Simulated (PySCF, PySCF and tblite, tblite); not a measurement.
# C₇H₉NO: a path driven as rotation about a bond, and NMR exchange

How fast is rotation about a bond in C₇H₉NO (`[H]/N=C1/CC/C1=C/OC=C`), and when do the exchanging lines merge?

Computed with tblite 0.8.0 (tight binding) and PySCF 2.14.0 (DFT, with response routines of our own); each step states its level. Atoms count from 0 throughout.

### Step 1. The starting structure

18 atoms, charge 0, multiplicity 1; geometry from: force field or distance geometry start.

Bonds of the start (Å): C0–C1 1.34, C0–H10 1.07, C0–H9 1.09, C1–H11 1.08, C1–O2 1.36, C3–C4 1.33, C3–H12 1.08, C4–C5 1.53, C4–C7 1.44, C5–C6 1.54, C5–H13 1.09, C5–H14 1.09, C6–C7 1.51, C6–H15 1.08, C6–H16 1.10, C7–N8 1.27, N8–H17 1.02, O2–C3 1.38.

### Step 2. GFN2-xTB relaxation, start minimum

The job: settings as JSON, then the geometry in Å.

```
{"job": {"xc": "GFN2-xTB", "basis": "xTB", "kind": "relax"}, "charge": 0, "multiplicity": 1}
C      3.726500     0.595600     0.811900
C      2.749600    -0.143100     0.259300
O      1.440100     0.183900     0.388800
C      0.481300    -0.607500    -0.201600
C     -0.818600    -0.345900    -0.108300
C     -2.099400    -0.997600    -0.625700
C     -2.888000     0.150600     0.041900
C     -1.573400     0.718700     0.504800
N     -1.289200     1.752900     1.184000
H      3.475400     1.498800     1.372100
H      4.758600     0.320000     0.711400
H      2.962200    -1.052700    -0.286400
H      0.845100    -1.483100    -0.708200
H     -2.314000    -1.990300    -0.219300
H     -2.212600    -1.031600    -1.709900
H     -3.436600     0.798800    -0.632400
H     -3.542800    -0.157700     0.868700
H     -0.272800     1.796700     1.286600
```

Command:

```
$ OMP_NUM_THREADS=1 python ens_run.py task.json out
```

One launch serves the whole session.

The log of the run:

```text
step      E/eV     max force
  0    -720.24593    1.334
  1    -720.27720    1.223
  2    -720.29665    0.363
  3    -720.30301    0.343
  4    -720.31382    0.324
  5    -720.32038    0.242
  6    -720.32549    0.162
  7    -720.32942    0.147
  8    -720.33186    0.129
  9    -720.33383    0.104
 10    -720.33539    0.094
 11    -720.33662    0.079
 12    -720.33756    0.072
 13    -720.33836    0.071
 14    -720.33896    0.053
 15    -720.33936    0.039
 16    -720.33970    0.044
 17    -720.34001    0.046
 18    -720.34030    0.042
 19    -720.34061    0.059
 20    -720.34098    0.063
 21    -720.34134    0.055
 22    -720.34161    0.031
 23    -720.34176    0.025
 24    -720.34187    0.028
 25    -720.34198    0.025
 26    -720.34208    0.026
 27    -720.34216    0.021
 28    -720.34223    0.023
 29    -720.34231    0.023
 30    -720.34238    0.019
 31    -720.34245    0.019
 32    -720.34252    0.020
 33    -720.34261    0.028
 34    -720.34273    0.034
 35    -720.34286    0.033
 36    -720.34302    0.030
 37    -720.34322    0.043
 38    -720.34345    0.039
 39    -720.34367    0.039
 40    -720.34384    0.037
 41    -720.34399    0.035
 42    -720.34414    0.042
 43    -720.34428    0.028
 44    -720.34437    0.013
 45    -720.34441    0.010
 46    -720.34442    0.011
 47    -720.34443    0.006
 48    -720.34444    0.004
 49    -720.34444    0.003
```

Relaxing gained 0.099 eV and moved the atoms by 0.08 Å on average (rms).

### Step 3. Relaxed scan, rotation

The job: settings as JSON, then the geometry in Å.

```
{"job": {"xc": "GFN2-xTB", "basis": "xTB", "coordinate": [["t", [4, 3, 2, 1], 0.5], ["t", [12, 3, 2, 1], 0.5]], "kind": "drive"}, "charge": 0, "multiplicity": 1}
C      3.716937     0.551185     0.783560
C      2.744082    -0.171597     0.252400
O      1.440694     0.181665     0.381740
C      0.496939    -0.602082    -0.185180
C     -0.802831    -0.317357    -0.097632
C     -2.048620    -0.990368    -0.615817
C     -2.880727     0.134094     0.040025
C     -1.592224     0.752445     0.526414
N     -1.386211     1.790373     1.202202
H      3.505777     1.447104     1.338099
H      4.742405     0.257416     0.672173
H      2.933245    -1.080627    -0.311859
H      0.852098    -1.482146    -0.719242
H     -2.224948    -1.985660    -0.209536
H     -2.117534    -1.035838    -1.702095
H     -3.438155     0.763119    -0.650216
H     -3.545501    -0.185117     0.839423
H     -0.404184     1.979709     1.393299
```

The log of the run:

```text
point  coordinate     E/eV
  0    104.600     -720.32816
  1    119.500     -720.28786
  2    134.300     -720.22432
  3    149.400     -720.15851
  4    164.600     -720.10167
  5    180.000     -720.08160
  6    195.400     -720.11183
  7    210.600     -720.17697
  8    225.400     -720.24359
  9    240.100     -720.28364
 10    254.700     -720.28114
 11    269.300     -720.23313
```

The highest point is number 5, 5.7 kcal/mol above the first.

### Step 4. Nudged elastic band, leg 1

Changed since step 3:

```diff
@@ -1,2 +1,2 @@
-{"job": {"xc": "GFN2-xTB", "basis": "xTB", "coordinate": [["t", [4, 3, 2, 1], 0.5], ["t", [12, 3, 2, 1], 0.5]], "kind": "drive"}, "charge": 0, "multiplicity": 1}
+{"job": {"xc": "GFN2-xTB", "basis": "xTB", "kind": "neb"}, "charge": 0, "multiplicity": 1}
 C      3.716937     0.551185     0.783560
```

The log of the run:

```text
image   E - E0 / eV
  0       0.0000
  1       0.0442
  2       0.1371
  3       0.2284
  4       0.2590
  5       0.1248
  6       0.0550
```

The highest point is number 4, 6.0 kcal/mol above the first.

### Step 5. Saddle search, leg 1

The job: settings as JSON, then the geometry in Å.

```
{"job": {"xc": "GFN2-xTB", "basis": "xTB", "kind": "saddle"}, "charge": 0, "multiplicity": 1}
C      3.333534     0.785364     0.588416
C      2.365034     0.091966     0.016916
O      1.537564    -0.724728     0.736143
C      0.458069    -1.259003     0.077364
C     -0.685860    -0.613731    -0.122945
C     -1.995492    -1.016437    -0.753154
C     -2.587739     0.339395    -0.311972
C     -1.238482     0.705809     0.254228
N     -0.859865     1.751981     0.829180
H      3.490973     0.754131     1.650897
H      3.994569     1.391089    -0.000688
H      2.184868     0.112614    -1.053021
H      0.592883    -2.289746    -0.243709
H     -2.461140    -1.896625    -0.312720
H     -1.937788    -1.152212    -1.832366
H     -2.935818     0.989554    -1.111092
H     -3.363934     0.272570     0.446942
H      0.108625     1.758007     1.141580
```

The log of the run:

```text
step      E/eV     max force
  0    -720.08540   0.0367
  1    -720.08408   0.0982
  2    -720.08545   0.0290
  3    -720.08483   0.0394
  4    -720.08492   0.0468
  5    -720.08499   0.0561
  6    -720.08509   0.0022
lowest wavenumbers (cm-1): -135.2 57.9 67.0 123.8 143.2 236.2
```

Point group C1; 1 imaginary mode, 135i cm⁻¹, carried by O2, C1, H11. Steps downhill from it reached both ends.

### Step 6. Shieldings, start: PBE0/pcSseg-1

The job: settings as JSON, then the geometry in Å.

```
{"job": {"kind": "nmr", "xc": "PBE0", "basis": "pcSseg-1", "pop": false}, "charge": 0, "multiplicity": 1}
C      3.716937     0.551185     0.783560
C      2.744082    -0.171597     0.252400
O      1.440694     0.181665     0.381740
C      0.496939    -0.602082    -0.185180
C     -0.802831    -0.317357    -0.097632
C     -2.048620    -0.990368    -0.615817
C     -2.880727     0.134094     0.040025
C     -1.592224     0.752445     0.526414
N     -1.386211     1.790373     1.202202
H      3.505777     1.447104     1.338099
H      4.742405     0.257416     0.672173
H      2.933245    -1.080627    -0.311859
H      0.852098    -1.482146    -0.719242
H     -2.224948    -1.985660    -0.209536
H     -2.117534    -1.035838    -1.702095
H     -3.438155     0.763119    -0.650216
H     -3.545501    -0.185117     0.839423
H     -0.404184     1.979709     1.393299
```

The log of the run:

```text
coarse grid: 15336 points
cycle   1  E = -401.3670917173  dE =  1.573e+00  |g| = 6.307e-01  |ddm| = 4.096e+00
cycle   2  E = -401.2613366456  dE =  1.058e-01  |g| = 9.285e-01  |ddm| = 1.688e+00
cycle   3  E = -401.4535258378  dE = -1.922e-01  |g| = 1.569e-01  |ddm| = 1.130e+00
cycle   4  E = -401.4590513743  dE = -5.526e-03  |g| = 6.394e-02  |ddm| = 2.104e-01
cycle   5  E = -401.4598335034  dE = -7.821e-04  |g| = 1.937e-02  |ddm| = 6.763e-02
cycle   6  E = -401.4599068480  dE = -7.334e-05  |g| = 3.694e-03  |ddm| = 1.591e-02
cycle   7  E = -401.4599095465  dE = -2.699e-06  |g| = 1.164e-03  |ddm| = 3.570e-03
final grid: 149008 points
cycle   8  E = -401.5231309953  dE = -3.625e-05  |g| = 1.176e-02  |ddm| = 4.197e-02
cycle   9  E = -401.5230971297  dE =  3.387e-05  |g| = 1.792e-02  |ddm| = 2.080e-02
cycle  10  E = -401.5231572440  dE = -6.011e-05  |g| = 2.892e-03  |ddm| = 1.325e-02
cycle  11  E = -401.5231592610  dE = -2.017e-06  |g| = 4.040e-04  |ddm| = 2.676e-03
cycle  12  E = -401.5231592943  dE = -3.322e-08  |g| = 1.631e-04  |ddm| = 4.703e-04
cycle  13  E = -401.5231593004  dE = -6.168e-09  |g| = 3.044e-05  |ddm| = 1.687e-04
cycle  14  E = -401.5231593006  dE = -1.551e-10  |g| = 1.748e-05  |ddm| = 4.296e-05
converged SCF energy = -401.5231593006

GIAO shielding tensors (ppm)
atom      isotropic    diamagn.    paramagn.     s11        s22        s33       span
  0 C       88.233     255.349    -167.116    -13.478    112.064    166.114    179.592
  1 C       29.199     251.374    -222.175    -71.738     71.944     87.390    159.128
  2 O      132.257     402.123    -269.865     51.511     68.110    277.151    225.640
  3 C       40.951     253.981    -213.030    -28.201     63.916     87.139    115.340
  4 C       61.828     261.835    -200.007    -17.168     83.504    119.147    136.315
  5 C      166.956     248.436     -81.480    156.717    169.684    174.468     17.751
  6 C      151.380     259.413    -108.033    134.612    151.458    168.069     33.458
  7 C       13.281     249.811    -236.530    -92.957     20.302    112.498    205.455
  8 N      -71.883     328.639    -400.522   -362.601    -76.373    223.324    585.925
  9 H       26.714      32.258      -5.544     24.397     24.991     30.753      6.356
 10 H       27.146      27.057       0.090     25.271     26.130     30.038      4.767
 11 H       25.149      30.091      -4.942     23.296     23.879     28.274      4.978
 12 H       25.652      33.684      -8.032     22.718     25.121     29.117      6.399
 13 H       29.266      29.310      -0.044     25.861     27.290     34.646      8.785
 14 H       29.265      29.537      -0.272     25.860     27.289     34.646      8.786
 15 H       28.920      29.762      -0.842     25.662     27.265     33.834      8.172
 16 H       28.920      29.573      -0.653     25.661     27.265     33.834      8.173
 17 H       21.068      38.441     -17.373     13.590     22.883     26.730     13.140
```

Run time: 22 s. Hardware: 1 thread of Arm Neoverse V2, shared host; peak memory 0.87 GiB.

In short: HOMO -6.46 eV, LUMO -1.17 eV; dipole 3.89 D.

### Step 7. Shieldings, saddle of leg 1: PBE0/pcSseg-1

The job: settings as JSON, then the geometry in Å.

```
{"job": {"kind": "nmr", "xc": "PBE0", "basis": "pcSseg-1", "pop": false}, "charge": 0, "multiplicity": 1}
C      3.395694     0.757544     0.567847
C      2.379046     0.125208     0.008711
O      1.499435    -0.617343     0.746176
C      0.464215    -1.213035     0.066025
C     -0.719326    -0.631362    -0.084128
C     -2.021119    -1.041229    -0.723593
C     -2.600537     0.341921    -0.352939
C     -1.279723     0.684793     0.290147
N     -0.906872     1.720191     0.888959
H      3.569562     0.706873     1.627143
H      4.073781     1.336653    -0.028226
H      2.180622     0.165408    -1.057146
H      0.673333    -2.212151    -0.311655
H     -2.507476    -1.884796    -0.236608
H     -1.953339    -1.242237    -1.791763
H     -2.856498     0.979658    -1.196242
H     -3.437205     0.327767     0.341811
H      0.046407     1.696137     1.245481
```

The log of the run:

```text
coarse grid: 15336 points
cycle   1  E = -401.3628412283  dE =  1.536e+00  |g| = 6.330e-01  |ddm| = 4.070e+00
cycle   2  E = -401.2678411287  dE =  9.500e-02  |g| = 9.193e-01  |ddm| = 1.614e+00
cycle   3  E = -401.4465989028  dE = -1.788e-01  |g| = 1.537e-01  |ddm| = 1.081e+00
cycle   4  E = -401.4518349572  dE = -5.236e-03  |g| = 6.206e-02  |ddm| = 2.010e-01
cycle   5  E = -401.4525847791  dE = -7.498e-04  |g| = 1.907e-02  |ddm| = 6.692e-02
cycle   6  E = -401.4526567626  dE = -7.198e-05  |g| = 3.962e-03  |ddm| = 1.608e-02
cycle   7  E = -401.4526596615  dE = -2.899e-06  |g| = 1.739e-03  |ddm| = 4.282e-03
final grid: 149008 points
cycle   8  E = -401.5159248893  dE = -3.695e-05  |g| = 1.074e-02  |ddm| = 3.831e-02
cycle   9  E = -401.5159062721  dE =  1.862e-05  |g| = 1.498e-02  |ddm| = 1.794e-02
cycle  10  E = -401.5159472503  dE = -4.098e-05  |g| = 2.187e-03  |ddm| = 1.095e-02
cycle  11  E = -401.5159483401  dE = -1.090e-06  |g| = 3.732e-04  |ddm| = 2.244e-03
cycle  12  E = -401.5159483679  dE = -2.773e-08  |g| = 1.679e-04  |ddm| = 4.735e-04
cycle  13  E = -401.5159483749  dE = -6.990e-09  |g| = 3.055e-05  |ddm| = 1.749e-04
cycle  14  E = -401.5159483750  dE = -1.877e-10  |g| = 1.386e-05  |ddm| = 3.752e-05
converged SCF energy = -401.5159483750

GIAO shielding tensors (ppm)
atom      isotropic    diamagn.    paramagn.     s11        s22        s33       span
  0 C       89.723     255.006    -165.283    -14.658    117.144    166.683    181.341
  1 C       27.748     256.442    -228.695    -74.185     65.741     91.687    165.872
  2 O      167.026     400.797    -233.771     69.190    168.920    262.968    193.778
  3 C       38.000     250.233    -212.233    -42.721     57.658     99.064    141.785
  4 C       45.309     264.766    -219.456    -45.645     66.062    115.512    161.157
  5 C      166.455     250.731     -84.275    155.909    169.066    174.390     18.481
  6 C      150.951     258.128    -107.177    133.500    151.035    168.319     34.819
  7 C       13.059     249.361    -236.302    -90.706     18.387    111.497    202.203
  8 N      -84.099     328.629    -412.728   -391.385    -86.375    225.463    616.848
  9 H       26.783      31.073      -4.290     23.787     25.598     30.965      7.178
 10 H       27.202      29.164      -1.962     24.964     26.409     30.234      5.271
 11 H       25.483      32.740      -7.256     23.300     24.427     28.723      5.423
 12 H       25.370      31.758      -6.388     21.868     25.907     28.334      6.466
 13 H       29.171      29.060       0.111     25.737     27.200     34.577      8.839
 14 H       29.230      29.749      -0.519     25.898     27.319     34.473      8.574
 15 H       28.872      30.155      -1.283     25.770     27.190     33.655      7.885
 16 H       28.861      29.508      -0.647     25.513     27.198     33.873      8.360
 17 H       20.617      37.854     -17.236     12.297     22.971     26.584     14.287
```

Wall time 23 s (1 thread of Arm Neoverse V2, shared host); peak memory 0.88 GiB.

In short: HOMO -7.00 eV, LUMO -1.47 eV; dipole 2.83 D.

### Step 8. Shieldings, end: PBE0/pcSseg-1

The job: settings as JSON, then the geometry in Å.

```
{"job": {"kind": "nmr", "xc": "PBE0", "basis": "pcSseg-1", "pop": false}, "charge": 0, "multiplicity": 1}
C      3.144375     0.794703     0.882107
C      2.140192     0.245328     0.219567
O      1.756767    -1.046123     0.436456
C      0.501035    -1.420695     0.105910
C     -0.597715    -0.671657    -0.014066
C     -1.996175    -1.073871    -0.423108
C     -2.439898     0.389095    -0.220142
C     -1.042605     0.711779     0.246769
N     -0.611830     1.776473     0.754194
H      3.660436     0.258257     1.657871
H      3.474246     1.790054     0.653644
H      1.602331     0.759411    -0.570027
H      0.452093    -2.492568    -0.056117
H     -2.470213    -1.787048     0.249753
H     -2.079547    -1.444443    -1.444040
H     -2.725476     0.910271    -1.131206
H     -3.207012     0.553813     0.532695
H      0.362555     1.776943     1.047710
```

The log of the run:

```text
coarse grid: 15336 points
cycle   1  E = -401.3692674353  dE =  1.563e+00  |g| = 6.172e-01  |ddm| = 4.050e+00
cycle   2  E = -401.2825586658  dE =  8.671e-02  |g| = 8.845e-01  |ddm| = 1.469e+00
cycle   3  E = -401.4487001365  dE = -1.661e-01  |g| = 1.587e-01  |ddm| = 9.919e-01
cycle   4  E = -401.4543305500  dE = -5.630e-03  |g| = 6.180e-02  |ddm| = 2.107e-01
cycle   5  E = -401.4550796990  dE = -7.491e-04  |g| = 1.777e-02  |ddm| = 6.427e-02
cycle   6  E = -401.4551447554  dE = -6.506e-05  |g| = 3.797e-03  |ddm| = 1.641e-02
cycle   7  E = -401.4551475938  dE = -2.838e-06  |g| = 1.361e-03  |ddm| = 3.943e-03
final grid: 149008 points
cycle   8  E = -401.5195728807  dE = -4.558e-05  |g| = 1.087e-02  |ddm| = 3.916e-02
cycle   9  E = -401.5195504306  dE =  2.245e-05  |g| = 1.561e-02  |ddm| = 1.903e-02
cycle  10  E = -401.5195957242  dE = -4.529e-05  |g| = 2.744e-03  |ddm| = 1.232e-02
cycle  11  E = -401.5195974760  dE = -1.752e-06  |g| = 3.778e-04  |ddm| = 2.652e-03
cycle  12  E = -401.5195975029  dE = -2.683e-08  |g| = 1.869e-04  |ddm| = 4.356e-04
cycle  13  E = -401.5195975112  dE = -8.350e-09  |g| = 2.942e-05  |ddm| = 1.769e-04
cycle  14  E = -401.5195975113  dE = -1.414e-10  |g| = 1.733e-05  |ddm| = 3.979e-05
converged SCF energy = -401.5195975113

GIAO shielding tensors (ppm)
atom      isotropic    diamagn.    paramagn.     s11        s22        s33       span
  0 C       85.622     255.533    -169.911    -17.502    108.066    166.303    183.805
  1 C       28.402     260.017    -231.615    -78.921     64.318     99.808    178.729
  2 O      130.490     395.593    -265.103     46.030     87.279    258.161    212.131
  3 C       39.573     248.830    -209.256    -38.065     58.580     98.204    136.268
  4 C       62.114     265.355    -203.241    -17.821     84.430    119.733    137.554
  5 C      166.545     250.190     -83.646    154.644    170.073    174.918     20.274
  6 C      151.317     257.328    -106.011    135.642    149.379    168.929     33.287
  7 C       14.766     248.501    -233.735    -89.874     19.245    114.927    204.801
  8 N      -72.004     328.017    -400.021   -359.153    -74.879    218.020    577.173
  9 H       26.601      30.305      -3.704     23.780     25.315     30.707      6.927
 10 H       26.831      30.380      -3.550     24.522     26.004     29.965      5.443
 11 H       24.778      35.328     -10.550     22.023     24.004     28.306      6.283
 12 H       25.620      30.796      -5.176     21.691     26.415     28.754      7.063
 13 H       29.238      29.389      -0.151     25.909     27.173     34.631      8.722
 14 H       29.269      29.625      -0.356     25.968     27.230     34.609      8.641
 15 H       28.894      30.281      -1.386     25.927     27.153     33.603      7.675
 16 H       28.981      29.803      -0.822     25.563     27.330     34.049      8.485
 17 H       20.955      37.304     -16.349     13.948     21.742     27.175     13.226
```

Wall time 22 s (1 thread of Arm Neoverse V2, shared host); peak memory 0.88 GiB.

In short: HOMO -6.68 eV, LUMO -1.33 eV; dipole 2.00 D.

### Step 9. Kinetics and line shapes

The job: settings as JSON, then the geometry in Å.

```
{"job": {"smiles": "C=CO/C=C1/CCC1=N", "charge": 0, "mult": 1, "motion": "rotation", "what": "enol ether", "atoms": [3, 2], "drives": [{"terms": [["t", [4, 3, 2, 1], 0.5], ["t", [12, 3, 2, 1], 0.5]], "by": 180, "n": 12}], "study": "path", "level": {"kind": "nmr", "xc": "PBE0", "basis": "pcSseg-1"}, "fields": [90, 100, 360], "first": 3, "seed": 786, "kind": "path"}, "charge": 0, "multiplicity": 1}
C      3.716937     0.551185     0.783560
C      2.744082    -0.171597     0.252400
O      1.440694     0.181665     0.381740
C      0.496939    -0.602082    -0.185180
C     -0.802831    -0.317357    -0.097632
C     -2.048620    -0.990368    -0.615817
C     -2.880727     0.134094     0.040025
C     -1.592224     0.752445     0.526414
N     -1.386211     1.790373     1.202202
H      3.505777     1.447104     1.338099
H      4.742405     0.257416     0.672173
H      2.933245    -1.080627    -0.311859
H      0.852098    -1.482146    -0.719242
H     -2.224948    -1.985660    -0.209536
H     -2.117534    -1.035838    -1.702095
H     -3.438155     0.763119    -0.650216
H     -3.545501    -0.185117     0.839423
H     -0.404184     1.979709     1.393299
```

The log of the run:

```text
stationary points (kcal/mol above the start)
  n  kind          group   xTB      DFT    lowest mode
  0  minimum      Cs       0.00     0.00      62.9
  1  saddle       C1       5.98     4.10    -135.2
  2  minimum      C1       1.27     1.40      66.3

GFN2-xTB energies: T/K, barrier G, reaction G (kcal/mol), k forward, k back (1/s)
 150.00     5.59     1.64    4.5e+04   5.57e+06
 200.00     5.66     1.70   5.46e+06   1.98e+08
 250.00     5.75     1.77   9.86e+07   1.73e+09
 298.15     5.84     1.83   6.46e+08   7.11e+09
 350.00     5.96     1.90   2.76e+09   2.12e+10
 400.00     6.09     1.97   7.87e+09   4.68e+10
 500.00     6.36     2.10   3.45e+10   1.43e+11

PBE0/pcSseg-1 + D3(BJ) energies: T/K, barrier G, reaction G (kcal/mol), k forward, k back (1/s)
 150.00     3.71     1.78   2.47e+07   4.84e+09
 200.00     3.78     1.84   6.19e+08   3.17e+10
 250.00     3.87     1.90   4.35e+09      1e+11
 298.15     3.96     1.97   1.54e+10   2.14e+11
 350.00     4.08     2.04   4.12e+10   3.86e+11
 400.00     4.21     2.10   8.39e+10   5.92e+11
 500.00     4.48     2.24   2.29e+11   1.09e+12
```

Barriers by level (kcal/mol; entropies in cal/(mol K)). Zero-point and thermal terms come from xTB in every row. ΔG‡ leaves symmetry out; the rate counts equivalent paths (a factor of 2); effective ΔG‡, where given, is the barrier that would give that rate by Eyring's equation alone:

```tsv
level	ΔE‡	with zero-point	ΔH‡	ΔS‡	ΔG‡ (298 K)	ΔE of reaction	k at 298 K (1/s)	effective ΔG‡
GFN2-xTB	5.98	5.49	5.14	-2.4	5.84	1.27	6.5e+08	5.43
PBE0/pcSseg-1 + D3(BJ)	4.10	3.61	3.26	-2.4	3.96	1.40	1.5e+10	3.55
```

Sites that the driver pairs across this motion, and where their lines would merge (no couplings; faster rotations or exchange between molecules can average them sooner):

```tsv
nucleus	sites: shielding (ppm)	proton frequency (MHz)	spread (Hz)	coalescence (K)	lines at 298 K
13C	C0: 88.2; C0 (end): 85.6	360	236	not given	–
13C	C7: 13.3; C7 (end): 14.8	360	134	not given	–
1H	H11: 25.15; H11 (end): 24.78	360	134	not given	–
13C	C3: 41.0; C3 (end): 39.6	360	125	not given	–
1H	H10: 27.15; H10 (end): 26.83	360	114	not given	–
17O	O2: 132.3; O2 (end): 130.5	360	86	not given	–
13C	C1: 29.2; C1 (end): 28.4	360	72	not given	–
1H	H9: 26.71; H9 (end): 26.60	360	41	not given	–
```

A dash: the driver gave no coalescence for this row (it judged the minor form too scarce).

Rows that set an atom against itself at the end compare its shielding in the two forms.

Lines of quadrupolar nuclei are broad, so their coalescence could hardly be seen.

(Continued in part 2 of 2.)
